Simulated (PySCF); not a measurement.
# IrO2: changing the method, part 2 of 2

PySCF 2.14.0; each run moves one setting of the base script, with the edits that it forces. Earlier steps stand in the parts before.

### 5 MP2 (UHF)

Edit 3 changes step after the SCF: gradient → mp2; SCF type: UKS → UHF; functional: pbe → none (Hartree–Fock).

input.py reads:

```python
from pyscf import gto, scf, mp

mol = gto.M(
    atom='Ir 0 0 -0.0271; O 1.6735 0 0.1635; O -1.6735 0 0.1635',
    basis='lanl2dz',
    ecp={'Ir': 'lanl2dz'},
    charge=0,
    spin=1,
    verbose=4,
)
mf = scf.UHF(mol)
mf.kernel()
mp.MP2(mf).kernel()
mf.dip_moment()
print('orbital energies (hartree):', [e[max(0, n-3):n+3].round(4) for e, n in zip(mf.mo_energy, mol.nelec)])
```

Started as:

```console
OMP_NUM_THREADS=1 python input.py
```

The log of the run:

```text
PySCF version 2.14.0

[INPUT] verbose = 4
[INPUT] num. atoms = 3
[INPUT] num. electrons = 33
[INPUT] charge = 0
[INPUT] spin (= nelec alpha-beta = 2S) = 1
[INPUT] symmetry False subgroup None
[INPUT] Mole.unit = angstrom
[INPUT] Symbol           X                Y                Z      unit          X                Y                Z       unit  Magmom
[INPUT]  1 Ir     0.000000000000   0.000000000000  -0.027100000000 AA    0.000000000000   0.000000000000  -0.051211577976 Bohr   0.0
[INPUT]  2 O      1.673500000000   0.000000000000   0.163500000000 AA    3.162456669460   0.000000000000   0.308970221366 Bohr   0.0
[INPUT]  3 O     -1.673500000000   0.000000000000   0.163500000000 AA   -3.162456669460   0.000000000000   0.308970221366 Bohr   0.0

nuclear repulsion = 95.5753295879329
number of shells = 17
number of NR pGTOs = 88
number of NR cGTOs = 40
basis = lanl2dz
ecp = {'Ir': 'lanl2dz'}

******** <class 'pyscf.scf.uhf.UHF'> ********
method = UHF
initial guess = minao
damping factor = 0
level_shift factor = 0
DIIS = <class 'pyscf.scf.diis.CDIIS'>
diis_start_cycle = 1
diis_space = 8
diis_damp = 0
SCF conv_tol = 1e-09
SCF conv_tol_grad = None
SCF max_cycles = 50
direct_scf = True
direct_scf_tol = 1e-13
number electrons alpha = 17  beta = 16
Set gradient conv threshold to 3.16228e-05
init E= -251.874795606405
[... the frontier-level lines of each cycle are left out ...]

cycle= 1 E= -245.036762762845  delta_E= 6.84  |g|= 2.26  |ddm|= 4.65
cycle= 2 E= -245.911318620524  delta_E= -0.875  |g|= 3.12  |ddm|= 5.67
cycle= 3 E= -252.227168657945  delta_E= -6.32  |g|= 1.31  |ddm|= 2.68
cycle= 4 E= -252.99749428032  delta_E= -0.77  |g|= 0.785  |ddm|= 0.69
cycle= 5 E= -253.280284113491  delta_E= -0.283  |g|= 0.372  |ddm|= 0.41
cycle= 6 E= -253.360329892674  delta_E= -0.08  |g|= 0.0898  |ddm|= 0.295
cycle= 7 E= -253.366115719642  delta_E= -0.00579  |g|= 0.0136  |ddm|= 0.0994
cycle= 8 E= -253.366658319362  delta_E= -0.000543  |g|= 0.011  |ddm|= 0.0354
cycle= 9 E= -253.367097379696  delta_E= -0.000439  |g|= 0.00768  |ddm|= 0.0343
cycle= 10 E= -253.367701807495  delta_E= -0.000604  |g|= 0.0061  |ddm|= 0.0608
[... 6 lines of further cycles left out ...]
cycle= 17 E= -253.368539633812  delta_E= -7.45e-07  |g|= 0.000115  |ddm|= 0.0047
cycle= 18 E= -253.368539689418  delta_E= -5.56e-08  |g|= 0.000105  |ddm|= 0.00082
cycle= 19 E= -253.368539711046  delta_E= -2.16e-08  |g|= 7.88e-05  |ddm|= 0.000461
cycle= 20 E= -253.368539752192  delta_E= -4.11e-08  |g|= 5.61e-05  |ddm|= 0.000693
cycle= 21 E= -253.368539782254  delta_E= -3.01e-08  |g|= 4.53e-05  |ddm|= 0.000416
cycle= 22 E= -253.368539812839  delta_E= -3.06e-08  |g|= 3.47e-05  |ddm|= 0.000548
cycle= 23 E= -253.368539835725  delta_E= -2.29e-08  |g|= 2.31e-05  |ddm|= 0.000597
cycle= 24 E= -253.368539845278  delta_E= -9.55e-09  |g|= 1.41e-05  |ddm|= 0.000419
cycle= 25 E= -253.368539848112  delta_E= -2.83e-09  |g|= 6.97e-06  |ddm|= 0.000256
cycle= 26 E= -253.368539848484  delta_E= -3.72e-10  |g|= 5.2e-06  |ddm|= 6.75e-05
Extra cycle  E= -253.368539848547  delta_E= -6.34e-11  |g|= 4.92e-06  |ddm|= 1.02e-05
converged SCF energy = -253.368539848547  <S^2> = 0.89852564  2S+1 = 2.1433858

******** <class 'pyscf.mp.ump2.UMP2'> ********
nocc = (np.int64(17), np.int64(16)), nmo = (40, 40)
E(UMP2) = -253.894027403454  E_corr = -0.525487554906543
E(SCS-UMP2) = -253.854432912632  E_corr = -0.485893064084884
E_corr(same-spin) = -0.166952309772654
E_corr(oppo-spin) = -0.358535245133889
Dipole moment(X, Y, Z, Debye): -0.00002,  0.00000, -0.81680
orbital energies (hartree): [array([-0.4692, -0.4521, -0.4469, -0.0241, -0.0212,  0.0504]), array([-0.5465, -0.5135, -0.5134, -0.083 , -0.0086, -0.0057])]
```

Run time: 1.6 s. Hardware: 1 thread of Arm Neoverse N1, shared host.

This run: E(SCF) = -253.368540 Eh, E(MP2) − E(SCF) = -0.52549 Eh, ⟨S²⟩ = 0.899, μ = 0.82 D (of the SCF density).

### 6 MP2 (UHF)

Edit 4 changes step after the SCF: gradient → mp2; SCF type: UKS → UHF; functional: pbe → none (Hartree–Fock); frozen orbitals: none → 2.

input.py reads:

```python
from pyscf import gto, scf, mp

mol = gto.M(
    atom='Ir 0 0 -0.0271; O 1.6735 0 0.1635; O -1.6735 0 0.1635',
    basis='lanl2dz',
    ecp={'Ir': 'lanl2dz'},
    charge=0,
    spin=1,
    verbose=4,
)
mf = scf.UHF(mol)
mf.kernel()
mp.MP2(mf, frozen=2).kernel()
mf.dip_moment()
print('orbital energies (hartree):', [e[max(0, n-3):n+3].round(4) for e, n in zip(mf.mo_energy, mol.nelec)])
```

Started as:

```console
OMP_NUM_THREADS=1 python input.py
```

The log of the run:

```text
PySCF version 2.14.0

[INPUT] verbose = 4
[INPUT] num. atoms = 3
[INPUT] num. electrons = 33
[INPUT] charge = 0
[INPUT] spin (= nelec alpha-beta = 2S) = 1
[INPUT] symmetry False subgroup None
[INPUT] Mole.unit = angstrom
[INPUT] Symbol           X                Y                Z      unit          X                Y                Z       unit  Magmom
[INPUT]  1 Ir     0.000000000000   0.000000000000  -0.027100000000 AA    0.000000000000   0.000000000000  -0.051211577976 Bohr   0.0
[INPUT]  2 O      1.673500000000   0.000000000000   0.163500000000 AA    3.162456669460   0.000000000000   0.308970221366 Bohr   0.0
[INPUT]  3 O     -1.673500000000   0.000000000000   0.163500000000 AA   -3.162456669460   0.000000000000   0.308970221366 Bohr   0.0

nuclear repulsion = 95.5753295879329
number of shells = 17
number of NR pGTOs = 88
number of NR cGTOs = 40
basis = lanl2dz
ecp = {'Ir': 'lanl2dz'}

******** <class 'pyscf.scf.uhf.UHF'> ********
method = UHF
initial guess = minao
damping factor = 0
level_shift factor = 0
DIIS = <class 'pyscf.scf.diis.CDIIS'>
diis_start_cycle = 1
diis_space = 8
diis_damp = 0
SCF conv_tol = 1e-09
SCF conv_tol_grad = None
SCF max_cycles = 50
direct_scf = True
direct_scf_tol = 1e-13
number electrons alpha = 17  beta = 16
Set gradient conv threshold to 3.16228e-05
init E= -251.874795606405
[... the frontier-level lines of each cycle are left out ...]

cycle= 1 E= -245.036762762845  delta_E= 6.84  |g|= 2.26  |ddm|= 4.65
cycle= 2 E= -245.911318620524  delta_E= -0.875  |g|= 3.12  |ddm|= 5.67
cycle= 3 E= -252.227168657945  delta_E= -6.32  |g|= 1.31  |ddm|= 2.68
cycle= 4 E= -252.99749428032  delta_E= -0.77  |g|= 0.785  |ddm|= 0.69
cycle= 5 E= -253.280284113491  delta_E= -0.283  |g|= 0.372  |ddm|= 0.41
cycle= 6 E= -253.360329892674  delta_E= -0.08  |g|= 0.0898  |ddm|= 0.295
cycle= 7 E= -253.366115719642  delta_E= -0.00579  |g|= 0.0136  |ddm|= 0.0994
cycle= 8 E= -253.366658319362  delta_E= -0.000543  |g|= 0.011  |ddm|= 0.0354
cycle= 9 E= -253.367097379696  delta_E= -0.000439  |g|= 0.00768  |ddm|= 0.0343
cycle= 10 E= -253.367701807495  delta_E= -0.000604  |g|= 0.0061  |ddm|= 0.0608
[... 6 lines of further cycles left out ...]
cycle= 17 E= -253.368539633812  delta_E= -7.45e-07  |g|= 0.000115  |ddm|= 0.0047
cycle= 18 E= -253.368539689418  delta_E= -5.56e-08  |g|= 0.000105  |ddm|= 0.00082
cycle= 19 E= -253.368539711046  delta_E= -2.16e-08  |g|= 7.88e-05  |ddm|= 0.000461
cycle= 20 E= -253.368539752192  delta_E= -4.11e-08  |g|= 5.61e-05  |ddm|= 0.000693
cycle= 21 E= -253.368539782254  delta_E= -3.01e-08  |g|= 4.53e-05  |ddm|= 0.000416
cycle= 22 E= -253.368539812839  delta_E= -3.06e-08  |g|= 3.47e-05  |ddm|= 0.000548
cycle= 23 E= -253.368539835725  delta_E= -2.29e-08  |g|= 2.31e-05  |ddm|= 0.000597
cycle= 24 E= -253.368539845278  delta_E= -9.55e-09  |g|= 1.41e-05  |ddm|= 0.000419
cycle= 25 E= -253.368539848112  delta_E= -2.83e-09  |g|= 6.97e-06  |ddm|= 0.000256
cycle= 26 E= -253.368539848484  delta_E= -3.72e-10  |g|= 5.2e-06  |ddm|= 6.75e-05
Extra cycle  E= -253.368539848547  delta_E= -6.34e-11  |g|= 4.92e-06  |ddm|= 1.02e-05
converged SCF energy = -253.368539848547  <S^2> = 0.89852564  2S+1 = 2.1433858

******** <class 'pyscf.mp.ump2.UMP2'> ********
nocc = (np.int64(15), np.int64(14)), nmo = (38, 38)
frozen orbitals 2
E(UMP2) = -253.892394415701  E_corr = -0.523854567153389
E(SCS-UMP2) = -253.852873341931  E_corr = -0.484333493383282
E_corr(same-spin) = -0.166490754462444
E_corr(oppo-spin) = -0.357363812690945
Dipole moment(X, Y, Z, Debye): -0.00002,  0.00000, -0.81680
orbital energies (hartree): [array([-0.4692, -0.4521, -0.4469, -0.0241, -0.0212,  0.0504]), array([-0.5465, -0.5135, -0.5134, -0.083 , -0.0086, -0.0057])]
```

Run time: 1.6 s. Hardware: 1 thread of Arm Neoverse N1, shared host.

This run: E(SCF) = -253.368540 Eh, E(MP2) − E(SCF) = -0.52385 Eh, ⟨S²⟩ = 0.899, μ = 0.82 D (of the SCF density).

### 7 All runs together

What follows sums up all 2 parts.

| run | E(SCF) (hartree) | from base (eV) | cycles | gap, α spin (eV) | SCF dipole (D) | after the SCF |
| --- | --- | --- | --- | --- | --- | --- |
| base | -254.942800 | 0 | 16 | 2.63 | 0.46 | n/a |
| b3lyp | -255.054636 | not comparable | 17 | 4.33 | 0.55 | n/a |
| ROKS | -254.942544 | +0.0070 | 19 | n/a | 0.46 | n/a |
| MP2 (UHF) | -253.368540 | not comparable | 26 | 11.50 | 0.82 | MP2 correlation -14.299 eV |
| MP2 (UHF) | -253.368540 | not comparable | 26 | 11.50 | 0.82 | MP2 correlation -14.255 eV, core frozen |

Wall time on 1 thread of Arm Neoverse N1, shared host, start-up included: base 8.7 s; b3lyp 9.4 s; ROKS 9.8 s; MP2 (UHF) 1.6 s; MP2 (UHF) 1.6 s.

What this shows: The α-spin gap between the frontier levels is 2.6 eV with pbe (0 % exact exchange) and 4.3 eV with b3lyp (20 %): exact exchange opens it. A lower total energy from another functional means nothing by itself.
